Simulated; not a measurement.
# Ga3B2: one candidate structure

Where does Ga3B2 go from the start given, A-type sesquioxide type (P-3m1, No. 164)?

Computed with an electronic-structure code (DFT PBE, scalar-relativistic, plane waves, PAW, unless a step's input says otherwise).

### 1 Starting point

The structure is trigonal, space group P-3m1 (No. 164). The conventional cell has a = 3.626 Å, b = 3.626 Å, c = 5.641 Å, α = 90.00°, β = 90.00°, γ = 120.00°. Around Ga (site symmetry -3m) lie 6 B at 2.51 Å. Ga (site symmetry 3m) has 4 B at 2.18 to 2.26 Å as nearest neighbours. B (site symmetry 3m) is surrounded by 7 Ga at 2.18 to 2.51 Å.

As a file:

```
CELL_PARAMETERS angstrom
3.62561 0.00000 0.00000
-1.81280 3.13987 0.00000
0.00000 0.00000 5.64086
ATOMIC_POSITIONS crystal
Ga 0.00000 0.00000 0.00000
Ga 0.33333 0.66667 0.64500
Ga 0.66667 0.33333 0.35500
B 0.33333 0.66667 0.24500
B 0.66667 0.33333 0.75500
```

### 2 Quick check of gap, pressure and forces

Contents of input.yaml:

```yaml
crystal:
  lattice:
    - [3.6256067005, 0.0, 0.0]
    - [-1.8128033503, 3.1398675068, 0.0]
    - [0.0, 0.0, 5.640855095]
  atoms:
    - { symbol: Ga, position: [0.0, 0.0, 0.0] }
    - { symbol: Ga, position: [0.3333333333, 0.6666666667, 0.645] }
    - { symbol: Ga, position: [0.6666666667, 0.3333333333, 0.355] }
    - { symbol: B, position: [0.3333333333, 0.6666666667, 0.245] }
    - { symbol: B, position: [0.6666666667, 0.3333333333, 0.755] }
basis:
  ecutwfc: 420
kpoints:
  mp_grid: { grid: [6, 6, 4] }
hamiltonian:
  xc: pbe
scf:
  occupations: { method: gaussian, width: 0.1 }
  lower_state_search: "off"
output:
  forces: true
  stress: true
  eigenvalues: true
```

Command:

```
$ dft run input.yaml --threads 1 --pin off --max-ram 2560MiB --backend cpu --events-out ev --progress --plain --runs-dir out
```

What it wrote, cut to the lines that bear on the results:

```text
[...]
SCF converged after 8 iterations
Free energy (F): -11658.089632 eV
[...]
E sigma→0 (E₀):  -11658.085675 eV
Entropy (-TS):   -0.007913 eV (-1.583 meV/atom)
Fermi energy:    10.876293 eV
[...]
--- Forces (eV/Å), atoms counted from 1 ---
  atom   1  Ga     0.00000000     0.00000000     0.00000000
  atom   2  Ga     0.00000000    -0.00000000     0.65775906
  atom   3  Ga    -0.00000000     0.00000000    -0.65775906
  atom   4  B     -0.00000000     0.00000000    -0.10157933
  atom   5  B     -0.00000000    -0.00000000     0.10157933
[...]
--- Stress (GPa, compression-positive) ---
       -0.106406      -0.000000      -0.000000
       -0.000000      -0.106406       0.000000
        0.000000       0.000000      10.277539
  P = ⅓ Tr σ = 3.3549 GPa (33.549 kbar)
--- Band table (eV; the first three rows and the last of 24) ---
  k-point 0: bands = ["-4.1783", "-4.1783", "-4.1664", "-4.0410", "-4.0299", "-4.0299", "-4.0244", "-4.0244", "-3.8846", "-3.8846", "-3.7677", "-3.7677", "-3.7589", "-3.6604", "-3.6604", "-2.0542", "2.1971", "3.0233", "10.3941", "10.3941", "11.8282", "11.8282", "12.2659", "13.6693", [...]
[...]
```

It took 4.2 s on 1 thread of Intel Xeon Platinum 8259CL at 2.50GHz (Skylake/Cascade Lake), shared host; peak memory 0.39 GiB.

From the probe: pressure 3.4 GPa, largest force 0.66 eV/Å, gap on this mesh none (metal). Stress or forces are large, so a loose relaxation on a coarse mesh comes first.

### 3 Coarse relaxation

input.yaml: that of step 2 with these lines changed.

```diff
@@ -24 +24,6 @@
   eigenvalues: true
+relax:
+  adjacent_minimum: "off"
+  f_tol: 0.04
+  max_steps: 70
+  cell: { stress_tol: 0.4 }
```

Command:

```
$ dft run input.yaml --threads 1 --pin off --max-ram 2560MiB --backend cpu --events-out ev --progress --plain --runs-dir out
```

What it wrote:

```text
Warning: RAYON_NUM_THREADS=1 ignored (pool sized by the plan → 1); use --threads N
Engine: dft, x86_64-unknown-linux-gnu
Pseudopotentials: kind: paw
Pseudopotential: Ga, paw, valence charge 13, recommended cutoff 420 eV (normal), Ga.paw
Pseudopotential: B, paw, valence charge 3, recommended cutoff 420 eV (normal), B.paw
Functional definition: PBE
  parameter kappa = 0.804
  parameter beta = 0.06672455060314922
  exchange = pbe_x(kappa = kappa, mu = beta*pi^2/3)
  correlation = pbe_c(beta = beta)
Crystal: 5 atoms, lattice volume = 64.215 Å³
Basis set: ecut = 420 eV, 1243 PW (Γ), exchange–correlation on 50×50×80 points (8 copies of the dense FFT grid, shifted against one another)
Bands: 28, of which v1, the nominal top of the filled ones, is band 23 counted from 1 (22 counted from 0)
Symmetry: 12 space group operations
Space group: P-3m1 (ITA 164), of the structure as read, at distance tolerance 4.0e-5 Å
k-points: 24 of 144
Non-local potential: Ga, projectors of the file, l = 0: 2, l = 1: 2, l = 2: 3, l = 3: 1
Non-local potential: B, projectors of the file, l = 0: 2, l = 1: 2, l = 2: 1
PAW form: soft (Blöchl's): semilocal exchange-correlation on the pseudo side does not see the compensation charge
PAW one-centre angular grid: Ga, 590 points (default); XC on 64 Gauss nodes
PAW one-centre angular grid: B, 110 points (default); XC on 64 Gauss nodes
Initial density: superposition of atomic densities (neutral atoms: chi_scale 0, normalization atom), corrected by the library's trained network
Initial wavefunctions: pseudopotential atomic-orbital guess
Functional: x = pbe(κ = 0.804, μ = 0.2195149727645171), c = pbe(β = 0.06672455060314922)
SCF iter   1: F=—  HF=-11658.095605 eV  |F-HF|=—  |Δ(HF+E_count)|=         —  Δρ=3.80e-3  dr2=1.56e-2  ethr=1.77e-3  ⟨swp⟩=5.2  Hψ=2714  notcnv=0
preconditioner: auto → Kerker (q_TF=auto, 2.571 Å⁻¹)  [metal: Δε(μ)=0.028 eV  Ē_g=15.370 eV  σ=0.100 eV  W_gap=0.16  n_scr=22 (ndim 8)  ℏωp=31.1 eV  f_vac=0.000  D(μ)=1.51/eV (n_scr^D=8)]
SCF iter   2: F=—  HF=-11658.091111 eV  |F-HF|=—  |Δ(HF+E_count)|=   4.49e-3  Δρ=2.16e-3  dr2=5.59e-3  ethr=3.48e-5  ⟨swp⟩=1.0  Hψ=886  notcnv=0
SCF iter   3: F=—  HF=-11658.090412 eV  |F-HF|=—  |Δ(HF+E_count)|=   6.99e-4  Δρ=1.23e-3  dr2=1.39e-3  ethr=1.24e-5  ⟨swp⟩=2.0  Hψ=1178  notcnv=0
SCF iter   4: F=—  HF=-11658.089672 eV  |F-HF|=—  |Δ(HF+E_count)|=   7.40e-4  Δρ=3.77e-4  dr2=1.26e-4  ethr=3.09e-6  ⟨swp⟩=2.0  Hψ=1182  notcnv=0
SCF iter   5: F=—  HF=-11658.089641 eV  |F-HF|=—  |Δ(HF+E_count)|=   3.14e-5  Δρ=1.25e-4  dr2=1.52e-5  ethr=2.81e-7  ⟨swp⟩=2.0  Hψ=1182  notcnv=0
SCF iter   6: F=—  HF=-11658.089632 eV  |F-HF|=—  |Δ(HF+E_count)|=   8.29e-6  Δρ=4.08e-5  dr2=9.72e-7  ethr=3.38e-8  ⟨swp⟩=2.1  Hψ=1164  notcnv=0
SCF iter   7: F=—  HF=-11658.089632 eV  |F-HF|=—  |Δ(HF+E_count)|=   5.86e-8  Δρ=3.37e-5  dr2=4.82e-7  ethr=2.16e-9  ⟨swp⟩=2.0  Hψ=1179  notcnv=0
SCF iter   8: F=-11658.089632 eV  HF=-11658.089632 eV  |F-HF|=8.66e-8  |Δ(HF+E_count)|=   3.27e-7  Δρ=1.35e-5  dr2=8.93e-8  ethr=2.22e-10  ⟨swp⟩=6.2  Hψ=3256  notcnv=0
SCF 1 converged in 8 iterations: F = -11658.089632 eV  dr2 = 8.93e-8
relax step   1: F+E_penalty+E_count = -11658.08963188 eV  Δ(F+E_penalty+E_count) = +0.000e0 eV  max|allowed force component| = 6.578e-1 eV/Å  Δτ_max = 0.0000 Å  P = +3.355 GPa  Ω = 64.215 Å³  (8 SCF iters, dr2 threshold 1.00e-7 eV, accepted)
Crystal: 5 atoms, lattice volume = 66.549 Å³
Basis set: ecut = 420 eV, 1291 PW (Γ), exchange–correlation on 50×50×80 points (8 copies of the dense FFT grid, shifted against one another)
Initial density: handed on by an earlier stage of this run
Initial wavefunctions: those handed on with the density
iter 1 solved again at ethr=5.31e-5 eV; its pass at ethr=3.10e-3 eV (dr2=2.39e-2 eV) is discarded
SCF iter   1: F=—  HF=-11658.195034 eV  |F-HF|=—  |Δ(HF+E_count)|=         —  Δρ=4.94e-3  dr2=2.42e-2  ethr=5.31e-5  ⟨swp⟩=2.0  Hψ=3963  notcnv=0
preconditioner: auto → Kerker (q_TF=auto, 2.556 Å⁻¹)  [metal: Δε(μ)=0.085 eV  Ē_g=15.244 eV  σ=0.100 eV  W_gap=0.42  n_scr=22 (ndim 8)  ℏωp=30.5 eV  f_vac=0.001  D(μ)=1.14/eV (n_scr^D=2)]
SCF iter   2: F=—  HF=-11658.190864 eV  |F-HF|=—  |Δ(HF+E_count)|=   4.17e-3  Δρ=2.87e-3  dr2=9.19e-3  ethr=5.31e-5  ⟨swp⟩=1.5  Hψ=689  notcnv=0
SCF iter   3: F=—  HF=-11658.189357 eV  |F-HF|=—  |Δ(HF+E_count)|=   1.51e-3  Δρ=7.03e-4  dr2=6.03e-4  ethr=2.04e-5  ⟨swp⟩=2.0  Hψ=842  notcnv=0
SCF iter   4: F=—  HF=-11658.189250 eV  |F-HF|=—  |Δ(HF+E_count)|=   1.07e-4  Δρ=3.85e-4  dr2=2.44e-4  ethr=1.34e-6  ⟨swp⟩=2.0  Hψ=1047  notcnv=0
SCF iter   5: F=—  HF=-11658.189200 eV  |F-HF|=—  |Δ(HF+E_count)|=   5.09e-5  Δρ=1.61e-4  dr2=6.50e-5  ethr=5.43e-7  ⟨swp⟩=2.8  Hψ=1211  notcnv=0
SCF iter   6: F=—  HF=-11658.189196 eV  |F-HF|=—  |Δ(HF+E_count)|=   3.72e-6  Δρ=6.13e-5  dr2=8.67e-6  ethr=1.44e-7  ⟨swp⟩=2.1  Hψ=758  notcnv=0
SCF iter   7: F=—  HF=-11658.189197 eV  |F-HF|=—  |Δ(HF+E_count)|=   1.36e-6  Δρ=4.42e-5  dr2=9.43e-7  ethr=1.93e-8  ⟨swp⟩=2.0  Hψ=1209  notcnv=0
SCF iter   8: F=-11658.189196 eV  HF=-11658.189196 eV  |F-HF|=2.66e-8  |Δ(HF+E_count)|=   1.20e-6  Δρ=9.30e-6  dr2=4.00e-8  ethr=1.11e-9  ⟨swp⟩=6.6  Hψ=3320  notcnv=0
SCF 2 converged in 8 iterations: F = -11658.189196 eV  dr2 = 4.00e-8
relax step   2: F+E_penalty+E_count = -11658.18919601 eV  Δ(F+E_penalty+E_count) = -9.956e-2 eV  max|allowed force component| = 4.950e-1 eV/Å  Δτ_max = 0.0404 Å  P = +0.702 GPa  Ω = 66.549 Å³  energy of the carried Pulay correction = -1.833e-3 eV  (8 SCF iters, dr2 threshold 5.00e-7 eV, accepted)
Crystal: 5 atoms, lattice volume = 66.819 Å³
iter 1 solved again at ethr=1.83e-5 eV; its pass at ethr=3.10e-3 eV (dr2=8.25e-3 eV) is discarded
SCF iter   1: F=—  HF=-11658.225083 eV  |F-HF|=—  |Δ(HF+E_count)|=         —  Δρ=2.78e-3  dr2=8.09e-3  ethr=1.83e-5  ⟨swp⟩=1.7  Hψ=3595  notcnv=0
preconditioner: auto → Resta (q_TF=auto, 2.554 Å⁻¹)  ε∞=5.0  [insulator: Δε(μ)=0.161 eV  Ē_g=15.150 eV  σ=0.100 eV  W_gap=0.62  n_scr=22 (ndim 8)  ℏωp=30.5 eV  f_vac=0.001  D(μ)=0.93/eV (n_scr^D=2)  ε∞_Penn≈5.0]
SCF iter   2: F=—  HF=-11658.223523 eV  |F-HF|=—  |Δ(HF+E_count)|=   1.56e-3  Δρ=1.37e-3  dr2=1.32e-3  ethr=1.80e-5  ⟨swp⟩=2.0  Hψ=746  notcnv=0
SCF iter   3: F=—  HF=-11658.223322 eV  |F-HF|=—  |Δ(HF+E_count)|=   2.01e-4  Δρ=3.61e-4  dr2=6.65e-5  ethr=2.93e-6  ⟨swp⟩=2.0  Hψ=1205  notcnv=0
SCF iter   4: F=—  HF=-11658.223288 eV  |F-HF|=—  |Δ(HF+E_count)|=   3.45e-5  Δρ=1.76e-4  dr2=2.06e-5  ethr=1.48e-7  ⟨swp⟩=2.0  Hψ=1195  notcnv=0
SCF iter   5: F=—  HF=-11658.223285 eV  |F-HF|=—  |Δ(HF+E_count)|=   3.07e-6  Δρ=6.78e-5  dr2=3.71e-6  ethr=4.58e-8  ⟨swp⟩=2.5  Hψ=1231  notcnv=0
SCF iter   6: F=-11658.223284 eV  HF=-11658.223285 eV  |F-HF|=2.08e-7  |Δ(HF+E_count)|=   2.01e-7  Δρ=1.95e-5  dr2=3.41e-7  ethr=1.11e-9  ⟨swp⟩=3.4  Hψ=3125  notcnv=0
SCF 3 converged in 6 iterations: F = -11658.223284 eV  dr2 = 3.41e-7
relax step   3: F+E_penalty+E_count = -11658.22328429 eV  Δ(F+E_penalty+E_count) = -3.409e-2 eV  max|allowed force component| = 2.466e-1 eV/Å  Δτ_max = 0.0249 Å  P = +0.247 GPa  Ω = 66.819 Å³  energy of the carried Pulay correction = -2.040e-3 eV  (6 SCF iters, dr2 threshold 5.00e-7 eV, accepted)
Crystal: 5 atoms, lattice volume = 66.835 Å³
Basis set: ecut = 420 eV, 1287 PW (Γ), exchange–correlation on 50×50×80 points (8 copies of the dense FFT grid, shifted against one another)
iter 1 solved again at ethr=2.64e-5 eV; its pass at ethr=3.10e-3 eV (dr2=1.19e-2 eV) is discarded
SCF iter   1: F=—  HF=-11658.236181 eV  |F-HF|=—  |Δ(HF+E_count)|=         —  Δρ=3.42e-3  dr2=1.17e-2  ethr=2.64e-5  ⟨swp⟩=1.1  Hψ=3511  notcnv=0
preconditioner: auto → Kerker (q_TF=auto, 2.554 Å⁻¹)  [metal: Δε(μ)=0.109 eV  Ē_g=15.118 eV  σ=0.100 eV  W_gap=0.44  n_scr=22 (ndim 8)  ℏωp=30.5 eV  f_vac=0.001  D(μ)=1.05/eV (n_scr^D=2)]
SCF iter   2: F=—  HF=-11658.234719 eV  |F-HF|=—  |Δ(HF+E_count)|=   1.46e-3  Δρ=1.92e-3  dr2=4.80e-3  ethr=2.59e-5  ⟨swp⟩=1.0  Hψ=672  notcnv=0
SCF iter   3: F=—  HF=-11658.233854 eV  |F-HF|=—  |Δ(HF+E_count)|=   8.65e-4  Δρ=4.18e-4  dr2=1.37e-4  ethr=1.07e-5  ⟨swp⟩=3.0  Hψ=1203  notcnv=0
SCF iter   4: F=—  HF=-11658.233777 eV  |F-HF|=—  |Δ(HF+E_count)|=   7.76e-5  Δρ=2.12e-4  dr2=3.68e-5  ethr=3.05e-7  ⟨swp⟩=2.0  Hψ=1200  notcnv=0
SCF iter   5: F=—  HF=-11658.233764 eV  |F-HF|=—  |Δ(HF+E_count)|=   1.28e-5  Δρ=7.66e-5  dr2=6.63e-6  ethr=8.19e-8  ⟨swp⟩=2.5  Hψ=1187  notcnv=0
SCF iter   6: F=—  HF=-11658.233762 eV  |F-HF|=—  |Δ(HF+E_count)|=   1.39e-6  Δρ=1.86e-5  dr2=5.73e-7  ethr=1.47e-8  ⟨swp⟩=2.0  Hψ=1201  notcnv=0
SCF iter   7: F=-11658.233762 eV  HF=-11658.233762 eV  |F-HF|=9.01e-9  |Δ(HF+E_count)|=   5.70e-8  Δρ=4.93e-6  dr2=2.90e-8  ethr=1.11e-9  ⟨swp⟩=5.7  Hψ=2907  notcnv=0
SCF 4 converged in 7 iterations: F = -11658.233762 eV  dr2 = 2.90e-8
relax step   4: F+E_penalty+E_count = -11658.23376236 eV  Δ(F+E_penalty+E_count) = -1.048e-2 eV  max|allowed force component| = 4.136e-2 eV/Å  Δτ_max = 0.0325 Å  P = +0.247 GPa  Ω = 66.835 Å³  energy of the carried Pulay correction = -2.053e-3 eV  (7 SCF iters, dr2 threshold 5.00e-7 eV, accepted)
Crystal: 5 atoms, lattice volume = 67.030 Å³
iter 1 solved again at ethr=1.38e-6 eV; its pass at ethr=3.10e-3 eV (dr2=6.22e-4 eV) is discarded
SCF iter   1: F=—  HF=-11658.234342 eV  |F-HF|=—  |Δ(HF+E_count)|=         —  Δρ=7.02e-4  dr2=6.41e-4  ethr=1.38e-6  ⟨swp⟩=2.0  Hψ=3326  notcnv=0
preconditioner: auto → Resta (q_TF=auto, 2.553 Å⁻¹)  ε∞=5.0  [insulator: Δε(μ)=0.128 eV  Ē_g=15.119 eV  σ=0.100 eV  W_gap=0.52  n_scr=22 (ndim 8)  ℏωp=30.4 eV  f_vac=0.001  D(μ)=1.00/eV (n_scr^D=2)  ε∞_Penn≈5.0]
SCF iter   2: F=—  HF=-11658.234209 eV  |F-HF|=—  |Δ(HF+E_count)|=   1.32e-4  Δρ=3.25e-4  dr2=9.74e-5  ethr=1.38e-6  ⟨swp⟩=2.0  Hψ=742  notcnv=0
SCF iter   3: F=—  HF=-11658.234186 eV  |F-HF|=—  |Δ(HF+E_count)|=   2.30e-5  Δρ=7.90e-5  dr2=2.65e-6  ethr=2.16e-7  ⟨swp⟩=2.9  Hψ=1192  notcnv=0
SCF iter   4: F=—  HF=-11658.234186 eV  |F-HF|=—  |Δ(HF+E_count)|=   3.87e-7  Δρ=3.55e-5  dr2=5.92e-7  ethr=5.90e-9  ⟨swp⟩=2.1  Hψ=1169  notcnv=0
SCF iter   5: F=-11658.234186 eV  HF=-11658.234186 eV  |F-HF|=5.04e-8  |Δ(HF+E_count)|=   7.49e-8  Δρ=9.06e-6  dr2=7.65e-8  ethr=2.38e-10  ⟨swp⟩=3.5  Hψ=3080  notcnv=0
SCF 5 converged in 5 iterations: F = -11658.234186 eV  dr2 = 7.65e-8
relax step   5: F+E_penalty+E_count = -11658.23418584 eV  Δ(F+E_penalty+E_count) = -4.235e-4 eV  max|allowed force component| = 2.953e-3 eV/Å  Δτ_max = 0.0060 Å  P = +0.010 GPa  Ω = 67.030 Å³  energy of the carried Pulay correction = -2.203e-3 eV  (5 SCF iters, dr2 threshold 1.07e-7 eV, accepted)
Basis set: ecut = 420 eV, 1287 PW (Γ), exchange–correlation on 48×48×90 points (8 copies of the dense FFT grid, shifted against one another)
Initial wavefunctions: pseudopotential atomic-orbital guess (no wavefunctions were taken with the density)
iter 1 solved again at ethr=4.78e-7 eV; its pass at ethr=3.10e-3 eV (dr2=2.15e-4 eV) is discarded
SCF iter   1: F=—  HF=-11658.233941 eV  |F-HF|=—  |Δ(HF+E_count)|=         —  Δρ=1.01e-3  dr2=1.63e-5  ethr=4.78e-7  ⟨swp⟩=2.3  Hψ=4015  notcnv=0
preconditioner: auto → Resta (q_TF=auto, 2.553 Å⁻¹)  ε∞=5.1  [insulator: Δε(μ)=0.129 eV  Ē_g=15.114 eV  σ=0.100 eV  W_gap=0.52  n_scr=22 (ndim 8)  ℏωp=30.4 eV  f_vac=0.000  D(μ)=1.00/eV (n_scr^D=2)  ε∞_Penn≈5.1]
SCF iter   2: F=—  HF=-11658.236555 eV  |F-HF|=—  |Δ(HF+E_count)|=   2.61e-3  Δρ=5.10e-4  dr2=4.32e-6  ethr=3.63e-8  ⟨swp⟩=2.0  Hψ=827  notcnv=0
SCF iter   3: F=—  HF=-11658.237451 eV  |F-HF|=—  |Δ(HF+E_count)|=   8.95e-4  Δρ=2.41e-5  dr2=8.53e-8  ethr=9.59e-9  ⟨swp⟩=2.3  Hψ=932  notcnv=0
SCF iter   4: F=—  HF=-11658.237452 eV  |F-HF|=—  |Δ(HF+E_count)|=   1.36e-6  Δρ=4.95e-6  dr2=7.15e-9  ethr=1.90e-10  ⟨swp⟩=2.0  Hψ=1205  notcnv=0
SCF iter   5: F=-11658.237452 eV  HF=-11658.237452 eV  |F-HF|=1.97e-9  |Δ(HF+E_count)|=  5.40e-10  Δρ=1.73e-6  dr2=1.22e-9  ethr=7.11e-12  ⟨swp⟩=4.1  Hψ=2370  notcnv=0
SCF 6 converged in 5 iterations: F = -11658.237452 eV  dr2 = 1.22e-9
relax step   6: F+E_penalty+E_count = -11658.23745203 eV  Δ(F+E_penalty+E_count) = -3.266e-3 eV  max|allowed force component| = 2.497e-3 eV/Å  Δτ_max = 0.0000 Å  P = +0.050 GPa  Ω = 67.030 Å³  stress off target by 5.58e-2 GPa  SCF on the basis re-selected at this cell (its energy is not comparable with the rows above)  (5 SCF iters)
basis re-selected at this cell: Δ(F+E_penalty+E_count) = -3.266e-3 eV, ΔP = +0.041 GPa vs the last step (what re-selecting the basis moved, of the pressure what is left beyond the Pulay correction that the steps carried, after the strain that the cell walked since its last selection, with what the two solves' SCF thresholds leave and, on support functions, any second-order correction that the steps lacked; it is no measure of the basis error at this ecutwfc). The dense FFT grid was sized anew with the basis: this SCF ran on 24×24×45 points, the steps before it on 25×25×40, so part of this shift can come from that change (see relax.cell in the input reference). This SCF's stress stands 5.58e-2 GPa from its target on what of the cell is left free (relax.cell.stress_tol is 4.00e-1 GPa) and its largest allowed force component is 2.50e-3 eV/Å (relax.f_tol is 4.00e-2 eV/Å): within both
SCF converged after 5 iterations
Free energy (F): -11658.237452 eV
Harris-Foulkes:  -11658.237452 eV  (|F-HF|=1.97e-9)
Internal energy: -11658.232436 eV  (E = F + TS)
E sigma→0 (E₀):  -11658.234944 eV
Entropy (-TS):   -0.005016 eV (-1.003 meV/atom)
Fermi energy:    10.076735 eV
--- Per-component energies (eV) ---
  E_band       = -55.066348
  E_kinetic    = 436.733928
  E_local      = -5488.644498  (includes V_loc(G=0)·N_el)
  E_nonlocal   = 1297.638333
  E_hartree    = 2591.929822
  E_xc         = -269.858211
  E_vxc        = -248.172588  (∫ρ·V_xc dr)
  E_paw        = -6122.127504  (= ΣΔE_a)
  E_vpaw       = -1236.481060  (= ΣTr[D̂ρ^β])
  E_aug_tail   = -0.000337  (compensation charges beyond the density's cutoff)
  E_ewald      = -4103.903970
  E_smearing   = -0.005016  (= −TS)
  E_closure    = -0.000000  (closes the sum)
  Σ components = -11658.237452   (vs F -11658.237452, Δ=0.00e0)
--- Forces (eV/Å), atoms counted from 1 ---
  atom   1  Ga     0.00000000     0.00000000     0.00000000
  atom   2  Ga     0.00000000     0.00000000     0.00249740
  atom   3  Ga    -0.00000000    -0.00000000    -0.00249740
  atom   4  B      0.00000000     0.00000000     0.00181938
  atom   5  B      0.00000000    -0.00000000    -0.00181938
  max |Σ_I F_I| component: 1.62e-17 eV/Å
--- Stress (GPa, compression-positive) ---
        0.047498       0.000000       0.000000
        0.000000       0.047498      -0.000000
       -0.000000      -0.000000       0.055784
  P = ⅓ Tr σ = 0.0503 GPa (0.503 kbar)
--- Band table (eV; the first three rows and the last of 24) ---
  k-point 0: bands = ["-4.6963", "-4.6963", "-4.6484", "-4.6466", "-4.6362", "-4.6362", "-4.5322", "-4.5322", "-4.4475", "-4.4475", "-4.3650", "-4.3650", "-4.3552", "-4.2550", "-4.2550", "-2.2724", "1.1756", "2.4513", "10.2491", "10.2491", "11.3526", "11.3526", "11.4350", "13.4994", "13.5450", "14.3711", "14.3711", "16.3548"]
  k-point 1: bands = ["-4.6980", "-4.6747", "-4.6747", "-4.6498", "-4.6498", "-4.5859", "-4.5104", "-4.5104", "-4.4911", "-4.4911", "-4.3748", "-4.3748", "-4.3630", "-4.2312", "-4.2312", "-2.0366", "-0.0198", "4.1105", "9.4859", "10.3242", "10.3242", "11.3308", "11.3308", "13.5628", "14.1799", "14.1799", "14.7921", "15.3154"]
  k-point 2: bands = ["-4.7168", "-4.6615", "-4.6615", "-4.6383", "-4.6383", "-4.5541", "-4.5477", "-4.5477", "-4.4843", "-4.4843", "-4.3875", "-4.3875", "-4.3728", "-4.2127", "-4.2127", "-1.5148", "-1.0109", "6.3879", "6.9649", "10.4117", "10.4117", "11.2938", "11.2938", "13.7797", "14.0237", "14.0237", "14.6906", "15.5289"]
  k-point 23: bands = ["-4.7012", "-4.7012", "-4.6098", "-4.6011", "-4.6011", "-4.5640", "-4.5304", "-4.5304", "-4.4381", "-4.4232", "-4.4232", "-4.3709", "-4.3329", "-4.3329", "-4.2777", "2.7650", "2.7650", "3.8860", "3.8860", "4.0707", "5.1803", "9.9593", "9.9593", "12.1303", "12.7101", "12.7101", "14.0293", "17.8950"]
--- Relaxed structure (5 steps of the walk, 5 accepted, 1 SCFs on fresh bases) ---
  F+E_penalty+E_count = -11658.23745203 eV   max|allowed force component| = 2.497e-3 eV/Å   (the final SCF, on the basis selected at the relaxed cell)
  cell:  # Å, volume = 67.0302 Å³
    - [3.582649390005501, 2.8525551462205386e-11, 6.108682884841761e-29]
    - [-1.7913246950274544, 3.1026653845833243, 6.643478596233247e-18]
    - [1.1756062179503757e-32, 1.1935185165397313e-17, 6.030197465105681]
  atoms:
    - { symbol: Ga, position: [4.1607209339491167e-35, -1.363491218338109e-34, -1.2301138368290647e-19] }
    - { symbol: Ga, position: [0.3333333333333333, 0.6666666666666665, 0.653470753318838] }
    - { symbol: Ga, position: [0.6666666666666665, 0.3333333333333333, 0.3465292466811619] }
    - { symbol: B, position: [0.3333333333333333, 0.6666666666666665, 0.24726354119409658] }
    - { symbol: B, position: [0.6666666666666665, 0.3333333333333333, 0.7527364588059031] }
```

Run time: 22 s. Hardware: 1 thread of Intel Xeon Platinum 8259CL at 2.50GHz (Skylake/Cascade Lake), shared host; peak memory 0.42 GiB.

Relaxation path:

| step | E - E(step 1) (eV/cell) | largest force component (eV/Å) | pressure (GPa) | volume (Å³) |
| --- | --- | --- | --- | --- |
| 1 | 0.0000 | 0.6578 | 3.35 | 64.22 |
| 2 | -0.0996 | 0.4950 | 0.70 | 66.55 |
| 3 | -0.1337 | 0.2466 | 0.25 | 66.82 |
| 4 | -0.1441 | 0.0414 | 0.25 | 66.84 |
| 5 | -0.1446 | 0.0030 | 0.01 | 67.03 |
| 6 | -0.1478 | 0.0025 | 0.05 | 67.03 |

Step 1 is the start. Step 6 repeats the geometry before it on a plane-wave basis chosen anew for that cell, so its energy need not be comparable with the rows above.

|  | before | after | change |
| --- | --- | --- | --- |
| a (Å) | 3.626 | 3.583 | -1.2 % |
| b (Å) | 3.626 | 3.583 | -1.2 % |
| c (Å) | 5.641 | 6.030 | +6.9 % |
| volume (Å³/atom) | 12.84 | 13.41 | +4.4 % |
| shortest distance (Å) | 2.183 | 2.153 | -1.4 % |
| space group (0.01 Å) | P-3m1 | P-3m1 | same |

Forces and stress were held to the start's 12 operations: a distortion of lower symmetry was not tested.

(Continued in part 2 of 2.)
